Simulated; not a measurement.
## What each level of theory costs: C16H10, SMILES c1cc2ccc3cccc4ccc(c1)c2c34, on 1 × H100

Program: an electronic-structure code. No other job shared the machine, and each run was timed once from launch to exit. Hardware: a node with eight NVIDIA H100 80GB cards and 96 AMD EPYC 7R13 cores; a node with four NVIDIA GB200 cards and 144 Grace (Neoverse V2) cores. Times and memory are rounded to two significant figures, and ratios are formed from the unrounded values. A row is a single run, so small differences between rows aren't established. System services beside the runs took up to 4 cores (rounded up). Runs with a thread on every core shared the cores with them. Precision is the program's default, which works at lower precision where that pays. Card memory is the largest of readings taken every 0.4 s, so short peaks can be missed, and it isn't given for runs under about 3 s. It shows what a run took, which needn't be the least that it can run in: the program holds more work at once where threads and free memory allow. The program fits or factors the two-electron integrals of a Gaussian basis by default.

The first rung is HF.

Commands are shown without the flags for output files and display.

```
atoms           : 26
electrons       : 106
basis           : def2-tzvp
basis functions : 556
```

Input used:

```yaml
crystal:
  periodic: [false, false, false]
  atoms:
    - { symbol: C, position_ang: [3.4900, -0.1600, 0.3400] }
    - { symbol: C, position_ang: [2.7500, -1.3300, 0.2600] }
    - { symbol: C, position_ang: [1.3500, -1.2900, 0.1200] }
    # ... 22 more atoms, left out here ...
    - { symbol: H, position_ang: [3.4500, 1.9900, 0.3600] }
basis:
  gaussian: { orbitals: def2-tzvp }
hamiltonian: { xc: hf }
```

Command for every rung:

```bash
dft run input.yaml --backend cuda --devices 1
```

Lines that stand in the other rungs' inputs in place of, or beside, those above:

```yaml
# PBE
hamiltonian: { xc: pbe }
# r2SCAN
hamiltonian: { xc: r2scan }
# PBE0
hamiltonian: { xc: pbe0 }
# wB97M-V
hamiltonian: { xc: { name: wB97M-V } }
# MP2
correlation: { method: mp2 }
# (no hamiltonian line)
# RPA on PBE0
hamiltonian: { xc: pbe0 }
correlation: { method: rpa }
# CCSD(T)
correlation: { method: ccsd_t }
# (no hamiltonian line)
```

```
      level  wall time  stage clocks  of them integrals and mean field  outside them  SCF iterations  threads  host memory (GiB)  fullest card (GiB)            from the log
         HF      2.8 s         1.7 s                                           1.1 s              17       96                1.3                                            
        PBE      2.9 s         1.8 s                                           1.1 s              24       96                1.2                                            
       PBE0      3.1 s         1.9 s                                           1.2 s              21       96                1.2                 8.3                        
    wB97M-V      4.2 s         3.1 s                                           1.1 s              20       96                1.3                  10                        
        MP2      4.5 s         3.4 s                             3.3 s         1.1 s              33       96                1.2                 7.6  unrestricted follow-up
RPA on PBE0      5.1 s         3.8 s                             3.2 s         1.2 s              25       96                3.9                  10                        
    CCSD(T)       76 s          74 s                             7.9 s         2.5 s             107       96                5.0                  64  unrestricted follow-up
```

The stage clocks are the program's own, summed: integrals and mean field (with any wait for a card to open) and correlated steps. Outside them lie the rest of start-up, exit and work without a clock of its own.

SCF iterations count the mean-field evaluations that the program logged over all starts and steps, those after a first convergence included. Functionals ending in -V hold the non-local VV10 term, a sum over pairs of grid points whose cost follows the grid and not the basis. Correlated methods freeze the cores.

«unrestricted follow-up»: the restricted mean field was unstable, and the run also converged an unrestricted one, which adds iterations and time. A row without this remark may not have been tested.

The correlated rungs form their own integrals and mean field, which can cost more than the first rung's, so the added time isn't the cost of correlation alone.

Of the 76 s of CCSD(T), the CCSD cycles take 28 s and (T) 34 s.

The first rung takes only 2.8 s, 1.7 s of it on the stage clocks, in a single run. That is too short to divide by, since fixed costs and noise weigh heavily on it, so no ratios to it are given. The cost of one level against another in a larger system can differ much from what these times suggest.

The same inputs on other machines (1 × GB200: dft run input.yaml --backend cuda --devices 1). Wall time, with the stage clocks in brackets, then large parts of it, card memory and remarks from the log (those on the input that the first machine's log also gives are left out):

```csv
level,1 × GB200
CCSD(T),42 s (40 s; mean field 14 s; CCSD cycles 5.3 s; (T) 18 s; 150 GiB; unrestricted follow-up)
HF,2.5 s (1.9 s)
MP2,5.1 s (4.5 s; mean field 4.4 s; 7.8 GiB; unrestricted follow-up)
PBE,3.2 s (2.4 s; 8.6 GiB)
PBE0,3.3 s (2.7 s; 8.8 GiB)
RPA on PBE0,4.7 s (4.0 s; mean field 3.7 s; 11 GiB)
r2SCAN,3.8 s (3.0 s; 8.6 GiB)
wB97M-V,4.8 s (4.2 s; 11 GiB)
```

On some of these machines the first rung is short, so ratios to it would be rough, and on cards its stage clocks hold the wait for the card to open.

**Question.** How long does r2SCAN take on 1 × H100?

**Answer.** 3.2 s, against 2.8 s for the first rung, in 25 SCF iterations against 17; peak host memory 1.2 GiB, 8.2 GiB on the fullest card. Of the wall time 2.1 s is on the stage clocks and 1.1 s outside. On the stage clocks alone it is 2.1 s against 1.7 s.
